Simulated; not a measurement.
# HfZr3Te8: the cost of one run

Computed with an electronic-structure code (DFT PBE, scalar-relativistic, plane waves, PAW, unless a step's input says otherwise).

## Step 1: The system as given

It takes space group P2/m (No. 10, monoclinic). Conventional cell: a = 6.660 Å, b = 7.690 Å, c = 6.773 Å, α = 90.00°, β = 90.00°, γ = 90.00°. Zr (site symmetry 2) is surrounded by 6 Te at 2.78 Å. Around Zr (site symmetry 2/m) lie 6 Te at 2.78 Å. Hf (site symmetry 2/m) has 6 Te at 2.78 Å in its first shell of neighbours. Te (site symmetry m) is surrounded by 3 Zr at 2.78 Å. Te (site symmetry 1) is surrounded by 2 Zr at 2.78 Å and 1 Hf at 2.78 Å. Te (site symmetry m) is surrounded by 1 Hf at 2.78 Å and 2 Zr at 2.78 Å.

Structure file:

```cif
data_structure
_symmetry_space_group_name_H-M 'P 1'
_symmetry_Int_Tables_number 1
_cell_length_a 6.6601
_cell_length_b 7.6905
_cell_length_c 6.7731
_cell_angle_alpha 90.000
_cell_angle_beta 90.000
_cell_angle_gamma 90.000
_cell_volume 346.92
loop_
_atom_site_label
_atom_site_type_symbol
_atom_site_fract_x
_atom_site_fract_y
_atom_site_fract_z
_atom_site_occupancy
Zr1 Zr 0.00000 0.75000 0.00000 1
Zr2 Zr 0.00000 0.25000 0.00000 1
Zr3 Zr 0.50000 0.50000 0.00000 1
Hf1 Hf 0.50000 0.00000 0.00000 1
Te1 Te 0.16667 0.50000 0.75270 1
Te2 Te 0.66667 0.75000 0.75270 1
Te3 Te 0.16667 0.00000 0.75270 1
Te4 Te 0.66667 0.25000 0.75270 1
Te5 Te 0.33333 0.75000 0.24730 1
Te6 Te 0.83333 0.00000 0.24730 1
Te7 Te 0.33333 0.25000 0.24730 1
Te8 Te 0.83333 0.50000 0.24730 1
```

The start is an ordering of an alloy on its end members' structure types: elements ordered on the sites of the HfTe2 type, Hf/Zr on Hf (P2/m, No. 10).

## Step 2: Probe: one point on a coarse mesh

File input.yaml:

```yaml
crystal:
  lattice:
    - [6.66014528, 0.0, 0.0]
    - [0.0, 7.69047334, 0.0]
    - [0.0, 0.0, 6.77314362]
  atoms:
    - { symbol: Zr, position: [0.0, 0.75, 0.0] }
    - { symbol: Zr, position: [0.0, 0.25, 0.0] }
    - { symbol: Zr, position: [0.5, 0.5, 0.0] }
    - { symbol: Hf, position: [0.5, 0.0, 0.0] }
    - { symbol: Te, position: [0.16666667, 0.5, 0.75269935] }
    - { symbol: Te, position: [0.66666667, 0.75, 0.75269935] }
    - { symbol: Te, position: [0.16666667, 0.0, 0.75269935] }
    - { symbol: Te, position: [0.66666667, 0.25, 0.75269935] }
    - { symbol: Te, position: [0.33333333, 0.75, 0.24730065] }
    - { symbol: Te, position: [0.83333333, 0.0, 0.24730065] }
    - { symbol: Te, position: [0.33333333, 0.25, 0.24730065] }
    - { symbol: Te, position: [0.83333333, 0.5, 0.24730065] }
basis:
  ecutwfc: 420
kpoints:
  mp_grid: { grid: [4, 2, 4] }
hamiltonian:
  xc: pbe
scf:
  occupations: { method: gaussian, width: 0.1 }
  lower_state_search: "off"
output:
  forces: true
  stress: true
  eigenvalues: true
```

Run with:

```sh
$ dft run input.yaml --threads 4 --pin off --max-ram 8192MiB --backend cpu --events-out ev --progress --plain --runs-dir out
```

What time and memory should one allow on 4 threads of Intel Xeon at 2.50GHz (Skylake/Cascade Lake), shared host?

About 21 s, with a peak of 1.5 GiB.
